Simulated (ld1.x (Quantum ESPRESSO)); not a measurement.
# S: generating and testing a PAW potential

Aim: build the potential from the settings below, then test how well it stands in for the atom: other configurations, scattering, ghost states and the plane-wave cutoff that it needs.

Program: ld1.x (Quantum ESPRESSO) 7.5. Reference atom: PBE, scalar-relativistic, spherical and spin-unpolarised. All values are calculated.

## Step 1: The design

Typed settings, in words:

| Item | Value |
| --- | --- |
| element | sulfur (S, Z = 16) |
| type | PAW |
| frozen core | [Ne] |
| valence charge | 6 |
| reference configuration | 3s2 3p4 |
| partial waves | 3s (bound): rcut 1.15, rcutus 1.55 bohr; 3s channel at 2.5 Ry: rcut 1.15, rcutus 1.55 bohr; 3p (bound): rcut 1.15, rcutus 1.25 bohr; 3p channel at -0.1 Ry: rcut 1.15, rcutus 1.25 bohr; 3d channel at 0.3 Ry: rcut 1.40, rcutus 1.60 bohr |
| local potential | all-electron potential smoothed inside 0.64 bohr (lloc = -1) |
| core correction | Bessel-smoothed model core, default radius (core density twice the valence density) |
| augmentation charge | PSQ, inside the norm-conserving radii |

## Step 2: The generation run

Contents of S.in:

```
 &input
   title='S', zed=16., rel=1, dft='PBE', iswitch=3,
   config='[Ne] 3s2 3p4 3d-2',
   nld=3, rlderiv=1.75, eminld=-3.0, emaxld=5.0, deld=0.02
 /
 &inputp
   pseudotype=3, lpaw=.true., tm=.true., lloc=-1, rcloc=0.64,
   nlcc=.true., new_core_ps=.true.,
   which_augfun='PSQ', rmatch_augfun_nc=.true.,
   file_pseudopw='S.UPF', file_wfcaegen='ae.wfc', file_wfcncgen='nc.wfc', file_beta='beta', file_chi='chi', file_wfcusgen='us.wfc'
 /
5
3S  1  0   2.00   0.00  1.15  1.55  0.0
3S  1  0   0.00   2.50  1.15  1.55  0.0
3P  2  1   4.00   0.00  1.15  1.25  0.0
3P  2  1   0.00  -0.10  1.15  1.25  0.0
3D  3  2  -2.00   0.30  1.40  1.60  0.0
 &test
   configts(1)='3s2 3p4'
 /
```

On the command line:

```bash
$ ld1.x < S.in > S.out
```

Output in S.out (without the banner and most projector matrices):

```text
     Program LD1 v.7.5

     !!!!!!!!!!!!!!!!!!! WARNING !!!!!!!!!!!!!!!!!!!!!!!
     Message from routine ld1_readin:
     US requires at least two energies per channel 3D
     !!!!!!!!!!!!!!!!!!!!!!!!!!!!!!!!!!!!!!!!!!!!!!!!!!!
     --------------------------- All-electron run ----------------------------

     S
     scalar relativistic calculation

     atomic number is 16.00
     dft =PBE   lsd =0 sic =0 latt =0  beta=0.20 tr2=1.0E-14
     Exchange-correlation= PBE
                           (   1   4   3   4   0   0   0)
     mesh =1151 r(mesh) =  99.72449 a.u. xmin = -7.00 dx = 0.01250
     1 Ry =  13.60569312 eV, c = 137.03599908

     n l     nl                  e(Ry)          e(Ha)          e(eV)
     1 0     1S 1( 2.00)      -176.8331       -88.4165     -2405.9365
     2 0     2S 1( 2.00)       -15.5603        -7.7802      -211.7088
     2 1     2P 1( 6.00)       -11.5030        -5.7515      -156.5061
     3 0     3S 1( 2.00)        -1.2683        -0.6342       -17.2564
     3 1     3P 1( 4.00)        -0.5151        -0.2576        -7.0088

     final scf error:  6.2E-15 reached in  25 iterations

     Etot =    -798.093270 Ry,    -399.046635 Ha,  -10858.612115 eV

     Ekin =     801.127734 Ry,     400.563867 Ha,   10899.898095 eV
     Encl =   -1902.852675 Ry,    -951.426337 Ha,  -25889.629551 eV
     Eh   =     354.564312 Ry,     177.282156 Ha,    4824.093217 eV
     Exc  =     -50.932640 Ry,     -25.466320 Ha,    -692.973876 eV

     normalization and overlap integrals

     s(1S/1S) =  1.000000  <r> =   0.0969  <r2> =    0.0126  r(max) =   0.0633
     s(2S/2S) =  1.000000  <r> =   0.4790  <r2> =    0.2731  r(max) =   0.3877
     s(2P/2P) =  1.000000  <r> =   0.4425  <r2> =    0.2449  r(max) =   0.3254
     s(3S/3S) =  1.000000  <r> =   1.6944  <r2> =    3.3424  r(max) =   1.4048
     s(3P/3P) =  1.000000  <r> =   2.0716  <r2> =    5.1763  r(max) =   1.6119

     ------------------------ End of All-electron run ------------------------

     --------------------- Generating PAW atomic setup --------------------

      Generating local potential from pseudized AE potential:
      Matching radius rcloc =   0.6400

      Local pseudo, rcloc= 0.639 Estimated cut-off energy=    58.25 Ry

      Computing core charge for nlcc:

       r > 0.87 : true rho core
      Core charge pseudized with two Bessel functions
      Integrated core pseudo-charge :   4.95
      Wfc-us  3S rcutus= 1.533  Estimated cut-off energy=    19.41 Ry
      Wfc-us  3S rcutus= 1.533  Estimated cut-off energy=    28.69 Ry
      Wfc-us  3P rcutus= 1.255  Estimated cut-off energy=    45.43 Ry
      Wfc-us  3P rcutus= 1.255  Estimated cut-off energy=    45.96 Ry
      Wfc-us  3D rcutus= 1.612  Estimated cut-off energy=    41.31 Ry

     Required augmentation: PSQ   radius:    1.600000

     Q pseudized with Bessel functions
     Expected ecutrho=     337.6417 due to l1=  1   l2=  2

     Estimated PAW energy =  -65.992127 Ryd

     The PAW screened D coefficients
     3.26216     3.35274     0.00000     0.00000     0.00000
     3.35274     3.51097     0.00000     0.00000     0.00000
     0.00000     0.00000     0.51988     0.65484     0.00000
     0.00000     0.00000     0.65484     0.82448     0.00000
     0.00000     0.00000     0.00000     0.00000    -0.02486

     The PAW descreened D coefficients (US)
     1.90802     1.68094     0.00000     0.00000     0.00000
     1.68094     1.48716     0.00000     0.00000     0.00000
     0.00000     0.00000     1.20863     1.47224     0.00000
     0.00000     0.00000     1.47224     1.79322     0.00000
     0.00000     0.00000     0.00000     0.00000     0.31372

     ------------------- End of pseudopotential generation -------------------

     [... the all-electron block is printed once more ...]


     Computing logarithmic derivative in   1.74836
     Computing logarithmic derivative in   1.74836
     Computing the partial wave expansion
     R is outside the sphere for l=    0 j= 0.00
     R is outside the sphere for l=    0 j= 0.00
     R is outside the sphere for l=    1 j= 0.00
     R is outside the sphere for l=    1 j= 0.00
     R is outside the sphere for l=    2 j= 0.00

     ---------------------- Testing the pseudopotential ----------------------

     S
     scalar relativistic calculation

     atomic number is 16.00   valence charge is  6.00
     dft = SLA  PW   PBX  PBC   lsd =0 sic =0 latt =0  beta=0.20 tr2=1.0E-14
     mesh =1151 r(mesh) =  99.72449 xmin = -7.00 dx = 0.01250

     n l     nl             e AE (Ry)        e PS (Ry)    De AE-PS (Ry)
     1 0     3S   1( 2.00)       -1.26832       -1.26833        0.00001
     2 1     3P   1( 4.00)       -0.51514       -0.51514        0.00000

     eps = 1.5E-17  iter =  4

     Etot =    -798.093270 Ry,    -399.046635 Ha,  -10858.612115 eV
     Etotps =   -65.992138 Ry,     -32.996069 Ha,    -897.868772 eV

     Ekin =      26.233730 Ry,      13.116865 Ha,     356.928081 eV
     Encl =     -58.142725 Ry,     -29.071362 Ha,    -791.072072 eV
     Ehrt =      16.849489 Ry,       8.424745 Ha,     229.248981 eV
     Ecxc =     -50.932632 Ry,     -25.466316 Ha,    -692.973762 eV
     (Ecc =     -11.057575 Ry,      -5.528788 Ha,    -150.445979 eV)

     ---------------------- End of pseudopotential test ----------------------
```

Wall time 1.1 s (1 thread of Neoverse-V2, shared host). (Generation and the later configuration tests together.)

Partial waves on a coarse radial grid (AE all-electron, PS pseudo):

```tsv
r (bohr)	3s AE	3s PS	3p AE	3p PS
0.080	0.1698	0.0733	-0.1204	0.0043
0.160	-0.1160	0.1460	-0.2639	0.0171
0.240	-0.3351	0.2179	-0.3273	0.0383
0.320	-0.4070	0.2883	-0.3125	0.0676
0.400	-0.3603	0.3568	-0.2434	0.1046
0.480	-0.2400	0.4229	-0.1430	0.1486
0.560	-0.0836	0.4860	-0.0284	0.1986
0.640	0.0827	0.5457	0.0886	0.2537
0.720	0.2426	0.6013	0.2006	0.3125
0.800	0.3867	0.6524	0.3035	0.3732
0.880	0.5105	0.6985	0.3949	0.4342
0.960	0.6128	0.7389	0.4743	0.4935
1.040	0.6942	0.7733	0.5418	0.5492
1.120	0.7558	0.8013	0.5976	0.5994
1.200	0.7992	0.8224	0.6422	0.6423
1.280	0.8265	0.8363	0.6765	0.6765
1.360	0.8398	0.8429	0.7015	0.7015
1.440	0.8416	0.8420	0.7182	0.7182
1.520	0.8335	0.8335	0.7275	0.7275
1.600	0.8178	0.8178	0.7306	0.7306
1.680	0.7959	0.7959	0.7285	0.7285
1.760	0.7694	0.7694	0.7218	0.7218
1.840	0.7394	0.7394	0.7115	0.7115
1.920	0.7071	0.7071	0.6981	0.6981
2.000	0.6733	0.6733	0.6823	0.6823
2.080	0.6386	0.6386	0.6647	0.6647
```

## Step 3: Configuration tests

Contents of S.test.in:

```
 &input
   title='S', zed=16., rel=1, dft='PBE', iswitch=2,
   config='[Ne] 3s2 3p4 3d-2'
 /
 &test
   file_pseudo='S.UPF', nconf=8,
   configts(1)='3s2 3p4',
   configts(2)='3s2 3p3',
   configts(3)='3s2 3p2',
   configts(4)='3s2 3p1',
   configts(5)='3s1 3p4',
   configts(6)='3s1 3p5',
   configts(7)='3s0 3p6',
   configts(8)='3s2 3p0'
 /
```

On the command line:

```bash
$ ld1.x < S.test.in > S.test.out
```

S.test.out, the pseudopotential blocks:

```text
     ---------------------- Testing the pseudopotential ----------------------

     S
     scalar relativistic calculation

     atomic number is 16.00   valence charge is  6.00
     dft =SLA  PW   PBX  PBC   lsd =0 sic =0 latt =0  beta=0.20 tr2=1.0E-14
     mesh =1151 r(mesh) =  99.72449 xmin = -7.00 dx = 0.01250

     n l     nl             e AE (Ry)        e PS (Ry)    De AE-PS (Ry)
     1 0     3S   1( 2.00)       -1.26832       -1.26833        0.00001
     2 1     3P   1( 4.00)       -0.51514       -0.51514        0.00000

     eps = 1.5E-17  iter =  4

     Etot =    -798.093271 Ry,    -399.046635 Ha,  -10858.612127 eV
     Etotps =   -65.992138 Ry,     -32.996069 Ha,    -897.868772 eV

     Ekin =      26.233730 Ry,      13.116865 Ha,     356.928081 eV
     Encl =     -58.142725 Ry,     -29.071362 Ha,    -791.072072 eV
     Ehrt =      16.849489 Ry,       8.424745 Ha,     229.248981 eV
     Ecxc =     -50.932632 Ry,     -25.466316 Ha,    -692.973762 eV
     (Ecc =     -11.057575 Ry,      -5.528788 Ha,    -150.445979 eV)

     ---------------------- End of pseudopotential test ----------------------

     ---------------------- Testing the pseudopotential ----------------------

     S
     [...]
     n l     nl             e AE (Ry)        e PS (Ry)    De AE-PS (Ry)
     1 0     3S   1( 2.00)       -2.03078       -2.03096        0.00018
     2 1     3P   1( 3.00)       -1.23448       -1.23461        0.00013

     eps = 4.4E-15  iter = 11

     Etot =    -797.228269 Ry,    -398.614134 Ha,  -10846.843171 eV
     Etotps =   -65.127031 Ry,     -32.563516 Ha,    -886.098402 eV
     dEtot_ae =       0.865002 Ry
     dEtot_ps =       0.865106 Ry,   Delta E=      -0.000104 Ry

     [...]
     ---------------------- End of pseudopotential test ----------------------

     ---------------------- Testing the pseudopotential ----------------------

     S
     [...]
     n l     nl             e AE (Ry)        e PS (Ry)    De AE-PS (Ry)
     1 0     3S   1( 2.00)       -2.89551       -2.89648        0.00097
     2 1     3P   1( 2.00)       -2.05644       -2.05729        0.00086

     eps = 7.8E-15  iter = 13

     Etot =    -795.590456 Ry,    -397.795228 Ha,  -10824.559602 eV
     Etotps =   -63.488692 Ry,     -31.744346 Ha,    -863.807660 eV
     dEtot_ae =       2.502814 Ry
     dEtot_ps =       2.503446 Ry,   Delta E=      -0.000631 Ry

     [...]
     ---------------------- End of pseudopotential test ----------------------

     ---------------------- Testing the pseudopotential ----------------------

     S
     [...]
     n l     nl             e AE (Ry)        e PS (Ry)    De AE-PS (Ry)
     1 0     3S   1( 2.00)       -3.83970       -3.84280        0.00310
     2 1     3P   1( 1.00)       -2.96012       -2.96307        0.00295

     eps = 7.8E-16  iter =  9

     Etot =    -793.088429 Ry,    -396.544214 Ha,  -10790.517782 eV
     Etotps =   -60.984765 Ry,     -30.492383 Ha,    -829.739999 eV
     dEtot_ae =       5.004842 Ry
     dEtot_ps =       5.007372 Ry,   Delta E=      -0.002530 Ry

     [...]
     ---------------------- End of pseudopotential test ----------------------

     ---------------------- Testing the pseudopotential ----------------------

     S
     [...]
     n l     nl             e AE (Ry)        e PS (Ry)    De AE-PS (Ry)
     1 0     3S   1( 1.00)       -2.07941       -2.07969        0.00028
     2 1     3P   1( 4.00)       -1.27665       -1.27684        0.00019

     eps = 4.4E-15  iter =  7

     Etot =    -796.428698 Ry,    -398.214349 Ha,  -10835.964466 eV
     Etotps =   -64.327377 Ry,     -32.163689 Ha,    -875.218551 eV
     dEtot_ae =       1.664572 Ry
     dEtot_ps =       1.664760 Ry,   Delta E=      -0.000188 Ry

     [...]
     ---------------------- End of pseudopotential test ----------------------

     ---------------------- Testing the pseudopotential ----------------------

     S
     [...]
     n l     nl             e AE (Ry)        e PS (Ry)    De AE-PS (Ry)
     1 0     3S   1( 1.00)       -1.31802       -1.31809        0.00007
     2 1     3P   1( 5.00)       -0.55568       -0.55570        0.00002

     eps = 6.0E-15  iter =  7

     Etot =    -797.335435 Ry,    -398.667718 Ha,  -10848.301246 eV
     Etotps =   -65.234255 Ry,     -32.617127 Ha,    -887.557254 eV
     dEtot_ae =       0.757836 Ry
     dEtot_ps =       0.757883 Ry,   Delta E=      -0.000047 Ry

     [...]
     ---------------------- End of pseudopotential test ----------------------

     ---------------------- Testing the pseudopotential ----------------------

     S
     [...]
     n l     nl             e AE (Ry)        e PS (Ry)    De AE-PS (Ry)
     1 0     3S   1( 0.00)       -1.36416       -1.36430        0.00013
     2 1     3P   1( 6.00)       -0.59357       -0.59361        0.00004

     eps = 4.2E-15  iter = 16

     Etot =    -796.568914 Ry,    -398.284457 Ha,  -10837.872201 eV
     Etotps =   -64.467645 Ry,     -32.233822 Ha,    -877.126989 eV
     dEtot_ae =       1.524356 Ry
     dEtot_ps =       1.524493 Ry,   Delta E=      -0.000136 Ry

     [...]
     ---------------------- End of pseudopotential test ----------------------

     ---------------------- Testing the pseudopotential ----------------------

     S
     [...]
     n l     nl             e AE (Ry)        e PS (Ry)    De AE-PS (Ry)
     1 0     3S   1( 2.00)       -4.84547       -4.85315        0.00768  !
     2 1     3P   1( 0.00)       -3.92855       -3.93625        0.00770  !

     eps = 8.8E-15  iter =  7

     Etot =    -789.648916 Ry,    -394.824458 Ha,  -10743.720824 eV
     Etotps =   -57.540024 Ry,     -28.770012 Ha,    -782.871913 eV
     dEtot_ae =       8.444355 Ry
     dEtot_ps =       8.452113 Ry,   Delta E=      -0.007758 Ry

     [...]
     ---------------------- End of pseudopotential test ----------------------
```

Excitation and ionisation energies from 3s2 3p4, with the error of the potential.

```tsv
valence configuration	charge	ΔE all-electron (eV)	error AE − PS (meV)
3s2 3p3	+1	11.769	-1.4
3s2 3p2	+2	34.053	-8.6
3s2 3p1	+3	68.094	-34
3s1 3p4	+1	22.648	-2.6
3s1 3p5	0	10.311	-0.6
3s0 3p6	0	20.740	-1.9
3s2 3p0	+4	114.891	-106
```

## Step 4: Scattering by logarithmic derivatives

Taken from the files of the generation run. The phase is arctan(r·u′/u) with u = r·R, unwrapped, with energies in Ry. A pole is an energy at which the radial function vanishes at the test radius. The pseudo phase is shifted by a multiple of π to meet the all-electron one at the reference energy. Levels narrower than the energy grid can be missing from the poles. The last column is the largest difference on the grid between −1 and +1 Ry.

```tsv
channel	radius (bohr)	reference (Ry)	poles AE	poles PS	window around the reference with phases within 0.05 rad (Ry)	largest difference near zero (rad)
s	1.75	-1.27	1.89	1.89	the whole range	0.000
p	1.75	-0.52	3.07	-2.93, 3.09	above -2.9	0.000
d	1.75	0.30	4.04	1.44, 4.43	below 1.3	0.001
```

Phases (rad) along the scan:

```tsv
E (Ry)	d AE	d PS	s AE	s PS
-3.00	1.249	1.250	0.913	0.914
-2.52	1.222	1.223	0.703	0.703
-2.04	1.189	1.190	0.310	0.310
-1.56	1.144	1.145	-0.303	-0.303
-1.08	1.083	1.083	-0.836	-0.836
-0.60	0.991	0.992	-1.135	-1.135
-0.12	0.843	0.843	-1.301	-1.301
0.36	0.577	0.577	-1.403	-1.403
0.84	0.082	0.081	-1.473	-1.472
1.32	-0.562	-0.622	-1.524	-1.524
1.80	-1.005	-4.096	-1.564	-1.564
2.28	-1.243	-4.351	-1.598	-1.598
2.76	-1.381	-4.492	-1.628	-1.628
3.24	-1.470	-4.582	-1.656	-1.656
3.72	-1.536	-4.645	-1.682	-1.682
4.20	-1.587	-4.693	-1.709	-1.709
4.68	-1.632	-4.731	-1.737	-1.737
```

## Step 5: Plane-wave convergence, by spherical Bessel functions

A separate test, outside the generator: the pseudo-atom's Hamiltonian at the reference potential is diagonalised in spherical Bessel functions j_l(qr) that vanish at 20 bohr, with q² up to the cutoff.

All-electron valence levels (Ry): 3s -1.2683, 3p -0.5151. The lowest levels of each channel (Ry) by cutoff; the last column sums, over occupied levels, occupation times the distance from the level at 400 Ry. A positive value at high cutoff is not a bound level.

```tsv
cutoff (Ry)	s #1	s #2	p #1	p #2	d #1	f #1	Σ f·Δε (mRy)
8	-1.2635	-0.0263	-0.4975	0.0314	0.0706	0.1174	80.5
10	-1.2649	-0.0264	-0.5092	0.0309	0.0705	0.1174	30.8
15	-1.2675	-0.0267	-0.5134	0.0308	0.0704	0.1174	8.8
18	-1.2681	-0.0268	-0.5135	0.0308	0.0703	0.1174	7.4
25	-1.2682	-0.0268	-0.5143	0.0308	0.0703	0.1174	3.9
30	-1.2682	-0.0268	-0.5148	0.0308	0.0702	0.1174	1.9
35	-1.2683	-0.0268	-0.5150	0.0307	0.0702	0.1174	0.8
40	-1.2684	-0.0268	-0.5151	0.0307	0.0702	0.1174	0.3
45	-1.2684	-0.2884	-0.5151	0.0307	0.0702	0.1174	0.3
400	-7.3064	-1.2684	-2.1153	-0.5152	0.0702	0.1174	0.0
```

The sum stays within 10 mRy from 15 Ry and within 1 mRy from 35 Ry. The sum leaves out empty levels, which can need more. Ghost test: ghost states, bound below the all-electron valence or empty levels of the same l: s at -99.4 eV, p at -28.8 eV.

## Step 6: Summary of results

```
                                                quantity                           value
               cutoffs for 10 and 1 mRy, occupied levels                 15 Ry and 35 Ry
                                            bound ghosts  s at -99.41 eV, p at -28.78 eV
                            largest test error (AE − PS)           -106 meV, for 3s2 3p0
largest phase difference near zero energy, channels read                       0.001 rad
         lowest eigenvalue of the overlap (Bessel basis)                       0.268 (s)
               density cutoff estimated by the generator                          338 Ry
```

In words: A bound ghost (s, p) makes it unfit for use: electrons can fall into a state that the atom doesn't have. The worst unpolarised test, 3s2 3p0, is off by 106 meV on 114.9 eV; by total energies transferability rates as fair for so large an energy. That test lies far up in energy; among those under 40 eV, nearer to bonding, the largest error is 8.6 meV. It counts as soft on the atom at that tolerance, with 15 Ry needed at the looser tolerance. The slowest occupied level is 3p: taken alone it needs 25 Ry to come within 1 mRy, against 15 Ry for 3s. Near zero energy the phases of the channels with partial waves agree within 0.001 rad. The pseudo curves have poles with no partner nearby in the atom's: p at -2.93 Ry, d at 1.44 Ry. At positive energy that is a spurious or a displaced resonance. These are tests on the free atom; a crystal test is still owed.
